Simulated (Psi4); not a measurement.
# [SiF5]− (SMILES F[Si-](F)(F)(F)F) at MP2/may-cc-pVTZ (density fitting, density fitting for correlation, sweep point 7), part 2 of 2

Psi4 1.11. The steps go on from the part before.

## Step 3: Doublet neutral SiF5 at the same level

calc.py

```python
import psi4

psi4.set_memory(1600000000)
psi4.set_num_threads(1)
psi4.set_output_file('psi4.out', False)

mol = psi4.geometry("""
0 2
F     -1.35474466    -2.09003709     1.93413469
Si     0.00000000     0.00000000     0.00000000
F     -2.77166131     1.10265519    -0.74908744
F      1.23115657    -2.30244231    -1.62554241
F      1.35398877     2.08965915    -1.93507955
F      1.54107165     1.20016506     2.37538574
units au
symmetry c1
""")

psi4.set_options({
    'basis': 'may-cc-pVTZ',
    'reference': 'uhf',
    'puream': True,
    'scf_type': 'df',
    'num_frozen_docc': 10,
    'maxiter': 100,
})

e_tot, wfn = psi4.energy('mp2', return_wfn=True)
print(f'mp2 energy: {e_tot:.10f} Eh')
```

Run with:

```console
$ python calc.py
```

psi4.out:

```text
Psi4 1.11 release

   => Loading Basis Set <=

    Name: MAY-CC-PVTZ
    Role: ORBITAL
    Keyword: BASIS

         ---------------------------------------------------------
                                   SCF
                              UHF Reference
                        1 Threads,   1525 MiB Core
         ---------------------------------------------------------

  ==> Geometry <==

    Molecular point group: c1
    Full point group: C1

    Geometry (in Bohr), charge = 0, multiplicity = 2:

       Center              X                  Y                   Z               Mass
    ------------   -----------------  -----------------  -----------------  -----------------
         F           -1.354715463049    -2.090037090000     1.934163885406    18.998403162730
         SI           0.000029196951     0.000000000000     0.000029195406    27.976926534650
         F           -2.771632113049     1.102655190000    -0.749058244594    18.998403162730
         F            1.231185766951    -2.302442310000    -1.625513214594    18.998403162730
         F            1.354017966951     2.089659150000    -1.935050354594    18.998403162730
         F            1.541100846951     1.200165060000     2.375414935406    18.998403162730

  Running in c1 symmetry.

  Rotational constants: A =      0.11167  B =      0.09300  C =      0.09297 [cm^-1]
  Rotational constants: A =   3347.67523  B =   2788.00934  C =   2787.25708 [MHz]
  Nuclear repulsion =  371.609766916159685

  Charge       = 0
  Multiplicity = 2
  Electrons    = 59
  Nalpha       = 30
  Nbeta        = 29

  ==> Algorithm <==

  SCF Algorithm Type is DF.
  DIIS enabled.
  MOM disabled.
  Fractional occupation disabled.
  Guess Type is SAD.
  Energy threshold   = 1.00e-08
  Density threshold  = 1.00e-08
  Integral threshold = 1.00e-12

  ==> Primary Basis <==

  Basis Set: MAY-CC-PVTZ
    Blend: MAY-CC-PVTZ
    Number of shells: 74
    Number of basis functions: 208
    Number of Cartesian functions: 238
    Spherical Harmonics?: true
    Max angular momentum: 3

   => Loading Basis Set <=

    Name: (MAY-CC-PVTZ AUX)
    Role: JKFIT
    Keyword: DF_BASIS_SCF

  ==> Integral Setup <==

  DFHelper Memory: AOs need 0.190 GiB; user supplied 1.118 GiB.
  SCF_SUBTYPE=INCORE selected. In-core MEM_DF algorithm will be used.
  Using in-core AOs.

  ==> MemDFJK: Density-Fitted J/K Matrices <==

    J tasked:                   Yes
    K tasked:                   Yes
    wK tasked:                   No
    Memory [MiB]:              1144
    Algorithm:                 Core
    Schwarz Cutoff:           1E-12
    Mask sparsity (%):       2.8615
    Fitting Condition:        1E-10

   => Auxiliary Basis Set <=

  Basis Set: (MAY-CC-PVTZ AUX)
    Blend: MAY-CC-PVTZ-JKFIT
    Number of shells: 180
    Number of basis functions: 570
    Number of Cartesian functions: 685
    Spherical Harmonics?: true
    Max angular momentum: 4

  Minimum eigenvalue in the overlap matrix is 3.0959951010E-04.
  Reciprocal condition number of the overlap matrix is 3.6052232719E-05.
    Using symmetric orthogonalization.

  ==> Pre-Iterations <==

  SCF Guess: Superposition of Atomic Densities via on-the-fly atomic UHF (no occupation information).

   -------------------------
    Irrep   Nso     Nmo
   -------------------------
     A        208     208
   -------------------------
    Total     208     208
   -------------------------

  ==> Iterations <==

                           Total Energy        Delta E     RMS |[F,P]|

   @DF-UHF iter SAD:  -785.10352140730890   -7.85104e+02   0.00000e+00
   @DF-UHF iter   1:  -786.27593956085127   -1.17242e+00   2.51031e-03 DIIS/ADIIS
   @DF-UHF iter   2:  -786.34696896941341   -7.10294e-02   1.53426e-03 DIIS/ADIIS
   @DF-UHF iter   3:  -786.37311281877464   -2.61438e-02   2.34979e-04 DIIS/ADIIS
   @DF-UHF iter   4:  -786.37601982591616   -2.90701e-03   1.24583e-04 DIIS/ADIIS
   @DF-UHF iter   5:  -786.37732430895096   -1.30448e-03   9.61648e-05 DIIS
   @DF-UHF iter   6:  -786.37848283711560   -1.15853e-03   8.18292e-05 DIIS
   @DF-UHF iter   7:  -786.37976212441072   -1.27929e-03   7.08212e-05 DIIS
   @DF-UHF iter   8:  -786.38172089047362   -1.95877e-03   4.59779e-05 DIIS
   @DF-UHF iter   9:  -786.38184419947061   -1.23309e-04   2.72438e-05 DIIS
[... 31 lines of further cycles ...]
   @DF-UHF iter  41:  -786.38198136485471   -3.89335e-08   1.82780e-07 DIIS
   @DF-UHF iter  42:  -786.38198135885568    5.99903e-09   1.29868e-07 DIIS
   @DF-UHF iter  43:  -786.38198135608695    2.76873e-09   7.68132e-08 DIIS
   @DF-UHF iter  44:  -786.38198135678306   -6.96105e-10   6.41797e-08 DIIS
   @DF-UHF iter  45:  -786.38198135751350   -7.30438e-10   6.21827e-08 DIIS
   @DF-UHF iter  46:  -786.38198135941070   -1.89721e-09   5.85234e-08 DIIS
   @DF-UHF iter  47:  -786.38198136285177   -3.44107e-09   6.98643e-08 DIIS
   @DF-UHF iter  48:  -786.38198136655535   -3.70358e-09   3.31529e-08 DIIS
   @DF-UHF iter  49:  -786.38198136765118   -1.09583e-09   1.58187e-08 DIIS
   @DF-UHF iter  50:  -786.38198136776873   -1.17552e-10   6.50820e-09 DIIS
  Energy and wave function converged.

  ==> Post-Iterations <==

   @Spin Contamination Metric:   3.763081707E-02
   @S^2 Expected:                7.500000000E-01
   @S^2 Observed:                7.876308171E-01
   @S   Expected:                5.000000000E-01
   @S   Observed:                5.000000000E-01

    Orbital Energies [Eh]
    ---------------------

    Alpha Occupied:

       1A    -68.978293     2A    -26.441734     3A    -26.441724
       4A    -26.353356     5A    -26.353285     6A    -26.315041
       7A     -6.302164     8A     -4.412676     9A     -4.412014
      10A     -4.411764    11A     -1.744331    12A     -1.730691
      13A     -1.643886    14A     -1.642352    15A     -1.609290
      16A     -0.906037    17A     -0.859562    18A     -0.856488
      19A     -0.855950    20A     -0.811617    21A     -0.806132
      22A     -0.752081    23A     -0.745247    24A     -0.724166
      25A     -0.711187    26A     -0.709147    27A     -0.707370
      28A     -0.704374    29A     -0.672899    30A     -0.665236

    Alpha Virtual:

      31A      0.053544    32A      0.055163    33A      0.055553
      34A      0.058097    35A      0.170978    36A      0.172845
      37A      0.174549    38A      0.202584    39A      0.212316
      40A      0.216615    41A      0.225696    42A      0.225928
      43A      0.239429    44A      0.250829    45A      0.257586
      46A      0.265546    47A      0.267237    48A      0.283592
      49A      0.303454    50A      0.306612    51A      0.335935
      52A      0.336085    53A      0.381843    54A      0.423544
      55A      0.470979    56A      0.473075    57A      0.477143
      58A      0.542464    59A      0.549556    60A      0.557627
      61A      0.564039    62A      0.565516    63A      0.622463
      64A      0.663015    65A      0.856349    66A      0.864004
      67A      0.895527    68A      1.046791    69A      1.057649
      70A      1.124972    71A      1.126687    72A      1.134690
      73A      1.141094    74A      1.157513    75A      1.161764
      76A      1.206838    77A      1.207157    78A      1.216523
      79A      1.234604    80A      1.243954    81A      1.244431
      82A      1.271117    83A      1.289623    84A      1.312650
      85A      1.359145    86A      1.361824    87A      1.369332
      88A      1.372121    89A      1.385554    90A      1.414212
      91A      1.483620    92A      1.494876    93A      1.752481
      94A      1.774544    95A      2.042667    96A      2.053870
      97A      2.080651    98A      2.097322    99A      2.189614
     100A      2.194519   101A      2.205197   102A      2.244143
     103A      2.245392   104A      2.286751   105A      2.302481
     106A      2.314488   107A      2.324389   108A      2.329713
     109A      2.532566   110A      2.533882   111A      2.680569
     112A      2.691998   113A      2.693970   114A      2.741074
     115A      2.895108   116A      2.910355   117A      2.919059
     118A      2.931370   119A      3.067528   120A      3.084505
     121A      3.155410   122A      3.172960   123A      3.283957
     124A      3.415675   125A      3.638698   126A      3.649010
     127A      3.819611   128A      4.581427   129A      5.162974
     130A      5.166414   131A      5.205342   132A      5.206970
     133A      5.276692   134A      5.279808   135A      5.289825
     136A      5.292588   137A      5.325965   138A      5.339497
     139A      5.456106   140A      5.586989   141A      5.605590
     142A      6.120289   143A      6.280310   144A      7.240611
     145A      7.254520   146A      7.254909   147A      7.259694
     148A      7.263497   149A      7.266837   150A      7.267044
     151A      7.270177   152A      7.276147   153A      7.279763
     154A      7.284969   155A      7.309498   156A      7.319973
     157A      7.323258   158A      7.336252   159A      7.338545
     160A      7.339543   161A      7.343518   162A      7.344472
     163A      7.348380   164A      7.365856   165A      7.366130
     166A      7.367515   167A      7.399420   168A      7.399813
     169A      7.415426   170A      7.432248   171A      7.445367
     172A      7.450565   173A      7.456099   174A      7.466938
     175A      7.470948   176A      7.477451   177A      7.479101
     178A      7.533626   179A      8.759589   180A      8.761904
     181A      8.783906   182A      8.784087   183A      8.812006
     184A      8.857526   185A      8.868129   186A      8.877420
     187A      8.886354   188A      8.983577   189A      8.987718
     190A      9.000382   191A      9.113274   192A      9.128748
     193A      9.141161   194A      9.283580   195A      9.318375
     196A      9.334574   197A      9.371725   198A      9.398416
     199A      9.417436   200A      9.436130   201A      9.510479
     202A      9.539463   203A      9.549590   204A     11.872661
     205A     11.982313   206A     12.465525   207A     12.485732
     208A     13.458925

    Beta Occupied:

       1A    -68.978675     2A    -26.413660     3A    -26.413648
       4A    -26.347310     5A    -26.347250     6A    -26.315619
       7A     -6.302794     8A     -4.413770     9A     -4.412768
      10A     -4.412097    11A     -1.674342    12A     -1.633608
      13A     -1.625208    14A     -1.615166    15A     -1.597064
      16A     -0.890764    17A     -0.832703    18A     -0.795596
      19A     -0.781145    20A     -0.771366    21A     -0.729507
      22A     -0.711686    23A     -0.707416    24A     -0.703907
      25A     -0.685607    26A     -0.673767    27A     -0.661776
      28A     -0.637721    29A     -0.460331

    Beta Virtual:

      30A     -0.275183    31A      0.053792    32A      0.055076
      33A      0.056669    34A      0.057910    35A      0.171440
      36A      0.172903    37A      0.174483    38A      0.203772
      39A      0.217183    40A      0.220977    41A      0.226805
      42A      0.235128    43A      0.240034    44A      0.252070
      45A      0.258644    46A      0.267168    47A      0.268412
      48A      0.283468    49A      0.306024    50A      0.306584
      51A      0.335447    52A      0.342635    53A      0.382251
      54A      0.430684    55A      0.470685    56A      0.473488
      57A      0.477825    58A      0.549383    59A      0.559133
      60A      0.562006    61A      0.564137    62A      0.564360
      63A      0.625991    64A      0.662999    65A      0.863028
      66A      0.866550    67A      0.896263    68A      1.061353
      69A      1.070328    70A      1.132257    71A      1.135198
      72A      1.137706    73A      1.161510    74A      1.162366
      75A      1.175558    76A      1.211173    77A      1.217884
      78A      1.226396    79A      1.235536    80A      1.244547
      81A      1.251255    82A      1.294259    83A      1.310117
      84A      1.315862    85A      1.362732    86A      1.369219
      87A      1.370840    88A      1.372035    89A      1.389106
      90A      1.413354    91A      1.490231    92A      1.494935
      93A      1.757336    94A      1.775776    95A      2.049588
      96A      2.059370    97A      2.099822    98A      2.103609
      99A      2.199131   100A      2.219589   101A      2.227218
     102A      2.269927   103A      2.270490   104A      2.303685
     105A      2.309678   106A      2.330592   107A      2.342834
     108A      2.346968   109A      2.544699   110A      2.555059
     111A      2.690720   112A      2.697166   113A      2.701421
     114A      2.747159   115A      2.907862   116A      2.922349
     117A      2.924150   118A      2.935335   119A      3.082397
     120A      3.088681   121A      3.173583   122A      3.175566
     123A      3.284072   124A      3.432177   125A      3.643554
     126A      3.650325   127A      3.827692   128A      4.584346
     129A      5.219947   130A      5.220804   131A      5.250807
     132A      5.253618   133A      5.284152   134A      5.300679
     135A      5.303800   136A      5.306781   137A      5.329597
     138A      5.340247   139A      5.470337   140A      5.589850
     141A      5.606330   142A      6.121685   143A      6.293974
     144A      7.268767   145A      7.278107   146A      7.288452
     147A      7.289703   148A      7.290256   149A      7.293359
     150A      7.293604   151A      7.293868   152A      7.294061
     153A      7.297779   154A      7.302112   155A      7.312259
     156A      7.323853   157A      7.333286   158A      7.343406
     159A      7.344215   160A      7.346189   161A      7.346488
     162A      7.346582   163A      7.353178   164A      7.366959
     165A      7.368971   166A      7.373202   167A      7.405596
     168A      7.409052   169A      7.422150   170A      7.439344
     171A      7.449715   172A      7.451870   173A      7.466727
     174A      7.472176   175A      7.476875   176A      7.479750
     177A      7.483687   178A      7.537753   179A      8.806278
     180A      8.808777   181A      8.823855   182A      8.828506
     183A      8.829812   184A      8.884400   185A      8.893230
     186A      8.906771   187A      8.910372   188A      8.999312
     189A      9.008225   190A      9.010646   191A      9.121618
     192A      9.135873   193A      9.149552   194A      9.327420
     195A      9.330769   196A      9.354790   197A      9.392290
     198A      9.404201   199A      9.424023   200A      9.438298
     201A      9.511853   202A      9.540359   203A      9.569814
     204A     11.901011   205A     11.986424   206A     12.471212
     207A     12.487138   208A     13.485184

    Final Occupation by Irrep:
              A
    DOCC [    29 ]
    SOCC [     1 ]
    NA   [    30 ]
    NB   [    29 ]

  @DF-UHF Final Energy:  -786.38198136776873

   => Energetics <=

    Nuclear Repulsion Energy =            371.6097669161596855
    One-Electron Energy =               -1837.1571320230123092
    Two-Electron Energy =                 679.1653837390838362
    Total Energy =                       -786.3819813677687307

  UHF NO Occupations:
  HONO-2 :   28  A 1.9979656
  HONO-1 :   29  A 1.9853040
  HONO-0 :   30  A 1.0000000
  LUNO+0 :   31  A 0.0146960
  LUNO+1 :   32  A 0.0020344
  LUNO+2 :   33  A 0.0007906
  LUNO+3 :   34  A 0.0004218

Computation Completed

Properties will be evaluated at   0.000000,   0.000000,   0.000000 [a0]

Properties computed using the SCF density matrix

 Multipole Moments:

 ------------------------------------------------------------------------------------
     Multipole            Electronic (a.u.)      Nuclear  (a.u.)        Total (a.u.)
 ------------------------------------------------------------------------------------

 L = 1.  Multiply by 2.5417464519 to convert [e a0] to [Debye]
 Dipole X            :         -0.0758463            0.0000218           -0.0758245
 Dipole Y            :         -0.0593533            0.0000000           -0.0593533
 Dipole Z            :         -0.1171219            0.0000218           -0.1171001
 Magnitude           :                                                    0.1516067

 ------------------------------------------------------------------------------------

	total time  =         13 seconds =       0.22 minutes

  //>>>>>>>>>>>>>>>>>>>>>>>>>>>>>>>>>>>//
  //               DFMP2               //
  //<<<<<<<<<<<<<<<<<<<<<<<<<<<<<<<<<<<//

   => Loading Basis Set <=

    Name: (MAY-CC-PVTZ AUX)
    Role: RIFIT
    Keyword: DF_BASIS_MP2

	 --------------------------------------------------------
	                          DF-MP2
	      2nd-Order Density-Fitted Moller-Plesset Theory
	              UMP2 Wavefunction,   1 Threads

	 --------------------------------------------------------

	 --------------------------------------------------------
	                 NBF =   208, NAUX =   581
	 --------------------------------------------------------
	   CLASS    FOCC     OCC    AOCC    AVIR     VIR    FVIR
	   ALPHA      10      30      20     178     178       0
	    BETA      10      29      19     179     179       0
	 --------------------------------------------------------

	-----------------------------------------------------------
	 ==================> DF-MP2 Energies <====================
	-----------------------------------------------------------
	 Reference Energy          =    -786.3819813677687307 [Eh]
	 Singles Energy            =      -0.0000000000000000 [Eh]
	 Same-Spin Energy          =      -0.3843646460568431 [Eh]
	 Opposite-Spin Energy      =      -1.0266448195830034 [Eh]
	 Correlation Energy        =      -1.4110094656398464 [Eh]
	 Total Energy              =    -787.7929908334085667 [Eh]
	-----------------------------------------------------------
	 ================> DF-SCS-MP2 Energies <==================
	-----------------------------------------------------------
	 SCS Same-Spin Scale       =       0.3333333333333333 [-]
	 SCS Opposite-Spin Scale   =       1.2000000000000000 [-]
	 SCS Same-Spin Energy      =      -0.1281215486856143 [Eh]
	 SCS Opposite-Spin Energy  =      -1.2319737834996041 [Eh]
	 SCS Correlation Energy    =      -1.3600953321852185 [Eh]
	 SCS Total Energy          =    -787.7420766999539410 [Eh]
	-----------------------------------------------------------

	total time  =          2 seconds =       0.03 minutes
```

On the terminal:

```text
mp2 energy: -787.7929908334 Eh
```

It took 16 s on 1 thread of Intel Xeon at 2.60GHz (Ice Lake), shared host; peak memory 0.49 GiB.

## Step 4: What came out

The summary covers parts 1 to 2.

At MP2/may-cc-pVTZ (density fitting, density fitting for correlation, sweep point 7), 10 core orbitals frozen:

| quantity | value |
| --- | --- |
| singlet [SiF5]−: total energy | -788.11347 Eh |
| singlet [SiF5]−: HOMO energy (Hartree–Fock orbitals) | -10.69 eV |
| singlet [SiF5]−: LUMO energy (Hartree–Fock orbitals) | 4.74 eV |
| singlet [SiF5]−: HOMO–LUMO gap (to an unbound level, set by the basis) | 15.43 eV |
| singlet [SiF5]−: correlation energy (10 core orbitals frozen) | -1397.0 mEh |
| doublet neutral SiF5: total energy | -787.79299 Eh |
| doublet neutral SiF5: HOMO energy (Hartree–Fock orbitals) (highest over α and β) | -12.53 eV |
| doublet neutral SiF5: LUMO energy (Hartree–Fock orbitals) (lowest over α and β) | -7.49 eV |
| doublet neutral SiF5: correlation energy (10 core orbitals frozen) | -1411.0 mEh |
| doublet neutral SiF5: ⟨S²⟩ of the reference determinant | 0.788 |
| vertical detachment energy (to the doublet neutral) | 8.721 eV |

In words: Removing an electron at fixed nuclei costs 8.72 eV (201 kcal/mol).
